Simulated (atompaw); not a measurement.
# A PAW (atompaw) potential for Sn, from input to tests

Do these settings give a usable potential? It is generated, then checked for scattering, ghosts and hardness.

The numbers are computed with atompaw 4.2.0.5 (PBEsol, scalar-relativistic, spin-unpolarised reference atom).

## 1. Starting point

Typed settings, in words:

```
element                 : tin (Sn, Z = 50)
type                    : PAW
frozen core             : [Kr] 4d10
valence charge          : 4
reference configuration : 5s2 5p2
partial waves           : 5s (bound): rc 1.70 bohr; 5s channel at -0.35 Ry: rc 1.70 bohr; 5p (bound): rc 2.25 bohr; 5p channel at 0.8 Ry: rc 2.25 bohr
local potential         : bessel scheme, radius 2.10 bohr
core correction         : smooth core density matched at 1.75 bohr
augmentation charge     : gaussian compensation charge, radius 2.10 bohr; PAW radius 2.25 bohr; waves and projectors: custom polynom vanderbiltortho
```

The outer shells as boxes (Hund's rule for the drawing; the calculation is spin-unpolarised):

```
[Kr] core
4d [↑↓][↑↓][↑↓][↑↓][↑↓]
5s [↑↓]
5p [↑ ][↑ ][  ]
```

## 2. The generation run

The input, Sn.input:

```
Sn 50
GGA-PBESOL scalarrelativistic loggrid 1500 logderivrange -3 5 201
5 5 4 0 0 0
5 1 2
0 0 0
c
c
c
c
v
c
c
c
v
c
c
1
2.25 2.10 2.10 1.75
y
-0.35
n
y
0.8
n
custom polynom vanderbiltortho gaussian
bessel
1.70
1.70
2.25
2.25
PWSCFOUT
UPFDX 0.0125d0 UPFXMIN -7.d0 UPFZMESH 50.d0
END
```

Command:

```sh
atompaw < Sn.input > Sn.log
```

What the program wrote to the file Sn (summary file):

```text
 Completed calculations for Sn (AE)

 Exchange-correlation type: GGA, Perdew-Burke-Ernzerhof modified (PBEsol)

 Radial integration grid is logarithmic 
 r0 =   1.7396511E-04 h =   8.6982553E-03   n =      1500 rmax =   8.0000000E+01

 Scalar relativistic calculation

 AEatom converged in  31 iterations
   nz     =  50.00
   delta  =       2.103944701492E-16

 All Electron Orbital energies:         
  n  l      occupancy      energy
  1  0      2.0000000E+00 -2.1313870E+03
  2  0      2.0000000E+00 -3.2178121E+02
  3  0      2.0000000E+00 -6.2076577E+01
  4  0      2.0000000E+00 -9.8300345E+00
  5  0      2.0000000E+00 -7.7875014E-01
  2  1      6.0000000E+00 -2.8891228E+02
  3  1      6.0000000E+00 -5.1337365E+01
  4  1      6.0000000E+00 -6.5828299E+00
  5  1      2.0000000E+00 -2.7259427E-01
  3  2      1.0000000E+01 -3.4793373E+01
  4  2      1.0000000E+01 -1.8956926E+00

 Total energy
   Total                    :   -12348.90558758948646

 ---
 Completed calculations for Sn (SC)

 Exchange-correlation type: GGA, Perdew-Burke-Ernzerhof modified (PBEsol)

 Radial integration grid is logarithmic 
 r0 =   1.7396511E-04 h =   8.6982553E-03   n =      1500 rmax =   8.0000000E+01

 Scalar relativistic calculation

 SCatom converged in   1 iterations
   nz     =  50.00
   delta  =       5.425802590663E-17

 Valence Electron Orbital energies:         
  n  l      occupancy      energy
   5  0      2.0000000E+00 -7.7875014E-01
   5  1      2.0000000E+00 -2.7259427E-01

 Total energy
   Total                    :   -12348.90558759025771
   Valence                  :     -328.03509933152293

 PAW parameters: 
       lmax =            1
         rc =    2.2606835054942001     
        irc =         1090
   rc_shape =    2.1087083760710090     
    rc_vloc =    2.1087083760710090     
    rc_core =    1.7566274021336687     
   Vloc: truncated form - Vps(r)=A.sin(qr)/r for r<rc
   Projector type: polynomial pseudization + Vanderbilt ortho.
   Gaussian compensation charge shape with gausstol =   1.0000E-04

 Number of basis functions     4
 No.   n  nodes  l      Energy         Cp coeff         Occ
  1    5    4    0   -0.7787501E+00  0.5077988E+04  0.2000000E+01
  2  999    5    0   -0.3500000E+00  0.1871493E+04  0.0000000E+00
  3    5    3    1   -0.2725943E+00  0.7558947E+04  0.2000000E+01
  4  999    4    1    0.8000000E+00  0.9849074E+03  0.0000000E+00

 Eigenvalues of overlap operator (in the basis of projectors):
    1        6.91754935E-01
    2        2.30429241E+00
    3        3.27501601E+02
    4        2.79536778E+03

 Orbital leakage outside PAW augmentation regions
   orb  is_core?  %out_of_sphere
   1 0    T           0.00
   2 0    T           0.00
   3 0    T           0.00
   4 0    T           0.02
   5 0    F          50.86
   2 1    T           0.00
   3 1    T           0.00
   4 1    T           0.12
   5 1    F          76.76
   3 2    T           0.00
   4 2    T           2.37

 Summary of PAW energies
   Total valence energy     :   -328.03526717389531
   Smooth energy            :     27.95107458193091
   One center               :   -355.98634175582623
   Smooth kinetic           :      3.10258032656608
   Vloc energy              :      1.18230385707756
   Smooth exch-corr         :    -10.54483584673273
   One-center xc            :   -313.42711353715958
```

Run time: 3.6 s. Hardware: 1 thread, shared host.

Partial waves on a coarse radial grid (AE all-electron, PS pseudo):

| r (bohr) | 5s AE | 5s PS | 5p AE | 5p PS |
| --- | --- | --- | --- | --- |
| 0.087 | -0.1525 | -0.0558 | -0.0882 | 0.0010 |
| 0.173 | 0.1005 | -0.1066 | 0.0974 | 0.0039 |
| 0.260 | 0.2281 | -0.1493 | 0.1590 | 0.0089 |
| 0.346 | 0.1033 | -0.1793 | 0.0741 | 0.0161 |
| 0.433 | -0.1037 | -0.1944 | -0.0596 | 0.0258 |
| 0.519 | -0.2666 | -0.1923 | -0.1719 | 0.0379 |
| 0.606 | -0.3459 | -0.1719 | -0.2389 | 0.0530 |
| 0.692 | -0.3422 | -0.1340 | -0.2571 | 0.0708 |
| 0.779 | -0.2760 | -0.0788 | -0.2357 | 0.0919 |
| 0.865 | -0.1720 | -0.0101 | -0.1868 | 0.1160 |
| 0.952 | -0.0478 | 0.0707 | -0.1200 | 0.1434 |
| 1.038 | 0.0794 | 0.1579 | -0.0452 | 0.1733 |
| 1.125 | 0.2031 | 0.2494 | 0.0332 | 0.2063 |
| 1.212 | 0.3159 | 0.3398 | 0.1102 | 0.2415 |
| 1.298 | 0.4138 | 0.4244 | 0.1823 | 0.2779 |
| 1.385 | 0.4979 | 0.5016 | 0.2496 | 0.3157 |
| 1.471 | 0.5666 | 0.5675 | 0.3099 | 0.3533 |
| 1.558 | 0.6220 | 0.6221 | 0.3642 | 0.3908 |
| 1.644 | 0.6642 | 0.6642 | 0.4114 | 0.4265 |
| 1.731 | 0.6953 | 0.6953 | 0.4527 | 0.4604 |
| 1.817 | 0.7162 | 0.7162 | 0.4876 | 0.4911 |
| 1.904 | 0.7285 | 0.7285 | 0.5173 | 0.5186 |
| 1.990 | 0.7333 | 0.7333 | 0.5417 | 0.5420 |
| 2.077 | 0.7319 | 0.7319 | 0.5616 | 0.5616 |
| 2.163 | 0.7252 | 0.7252 | 0.5771 | 0.5771 |
| 2.250 | 0.7140 | 0.7140 | 0.5889 | 0.5889 |

## 3. Scattering by logarithmic derivatives

Taken from the files of the generation run. The phase is arctan(r·u′/u) with u = r·R, unwrapped, with energies in Ry. A pole is an energy at which the radial function vanishes at the test radius. The pseudo phase is shifted by a multiple of π to meet the all-electron one at the reference energy. Levels narrower than the energy grid can be missing from the poles. Where the grid stepped over a known ghost or core level, its pole and its step of π were put in at the level's energy. The last column is the largest difference on the grid between −1 and +1 Ry.

```tsv
channel	radius (bohr)	reference (Ry)	poles AE	poles PS	window around the reference with phases within 0.05 rad (Ry)	largest difference near zero (rad)
s	2.26	-0.78	1.84	-1.21, 1.84	above -1.2	0.000
p	2.26	-0.27	3.42	3.35	the whole range	0.000
```

Phases (rad) along the scan:

```
E (Ry)    s AE    s PS    p AE    p PS
 -3.00   1.199   4.340   1.273   1.271
 -2.52   1.125   4.266   1.236   1.235
 -2.04   0.997   4.138   1.185   1.184
 -1.56   0.734   3.874   1.107   1.107
 -1.08   0.110   0.111   0.977   0.977
 -0.60  -0.738  -0.738   0.726   0.726
 -0.12  -1.164  -1.164   0.183   0.183
  0.36  -1.352  -1.352  -0.592  -0.593
  0.84  -1.454  -1.454  -1.057  -1.057
  1.32  -1.520  -1.520  -1.274  -1.274
  1.80  -1.567  -1.567  -1.392  -1.392
  2.28  -1.606  -1.605  -1.466  -1.467
  2.76  -1.640  -1.639  -1.518  -1.520
  3.24  -1.672  -1.670  -1.558  -1.562
  3.72  -1.705  -1.703  -1.591  -1.599
  4.20  -1.742  -1.739  -1.621  -1.636
  4.68  -1.787  -1.781  -1.650  -1.677
```

## 4. Plane-wave convergence, by spherical Bessel functions

A separate test, outside the generator: the pseudo-atom's Hamiltonian at the reference potential is diagonalised in spherical Bessel functions j_l(qr) that vanish at 20 bohr, with q² up to the cutoff.

All-electron valence levels (Ry): 5s -0.7788, 5p -0.2726. The lowest levels of each channel (Ry) by cutoff; the last column sums, over occupied levels, occupation times the distance from the level at 400 Ry. A positive value at high cutoff is not a bound level.

```csv
cutoff (Ry),s #1,s #2,p #1,d #1,f #1,Σ f·Δε (mRy)
8,-0.7670,-0.0291,-0.2685,0.0419,0.1056,31.7
10,-0.7713,-0.0291,-0.2705,0.0418,0.1056,19.1
12,-0.7742,-0.0291,-0.2718,0.0418,0.1056,10.6
15,-0.7760,-0.0322,-0.2725,0.0418,0.1056,5.8
18,-0.7774,-0.6040,-0.2725,0.0418,0.1056,2.8
25,-0.9743,-0.7775,-0.2726,0.0418,0.1056,2.5
30,-1.0917,-0.7782,-0.2726,0.0418,0.1056,1.1
35,-1.1548,-0.7786,-0.2726,0.0418,0.1056,0.3
40,-1.1834,-0.7787,-0.2726,0.0418,0.1056,0.1
45,-1.1892,-0.7787,-0.2726,0.0418,0.1056,0.1
400,-1.2063,-0.7787,-0.2726,0.0418,0.1056,0.0
```

The sum stays within 10 mRy from 15 Ry and within 1 mRy from 35 Ry. The sum leaves out empty levels, which can need more. Ghost test: ghost state, bound below the all-electron valence or empty levels of the same l: s at -16.4 eV.

## 5. What came out

| quantity | value |
| --- | --- |
| cutoffs for 10 and 1 mRy, occupied levels | 15 Ry and 35 Ry |
| bound ghosts | s at -16.41 eV |
| largest phase difference near zero energy, channels read | 0.000 rad |
| lowest eigenvalue of the overlap (Bessel basis) | 0.188 (s) |
| share of valence orbitals outside the PAW sphere | 5s 51 %, 5p 77 % |
| UPF file | written |

**Reading.** It has a bound ghost (s), a state that the atom doesn't have, and that rules the file out. The potential is soft on the atom at that tolerance: the looser tolerance needs 15 Ry. The slowest occupied level is 5s: taken alone it needs 30 Ry to come within 1 mRy, against 12 Ry for 5p. Near zero energy the phases of the channels with partial waves agree within 0.001 rad. The pseudo curves have a pole with no partner nearby in the atom's: s at -1.21 Ry. These are tests on the free atom; a crystal test is still owed.
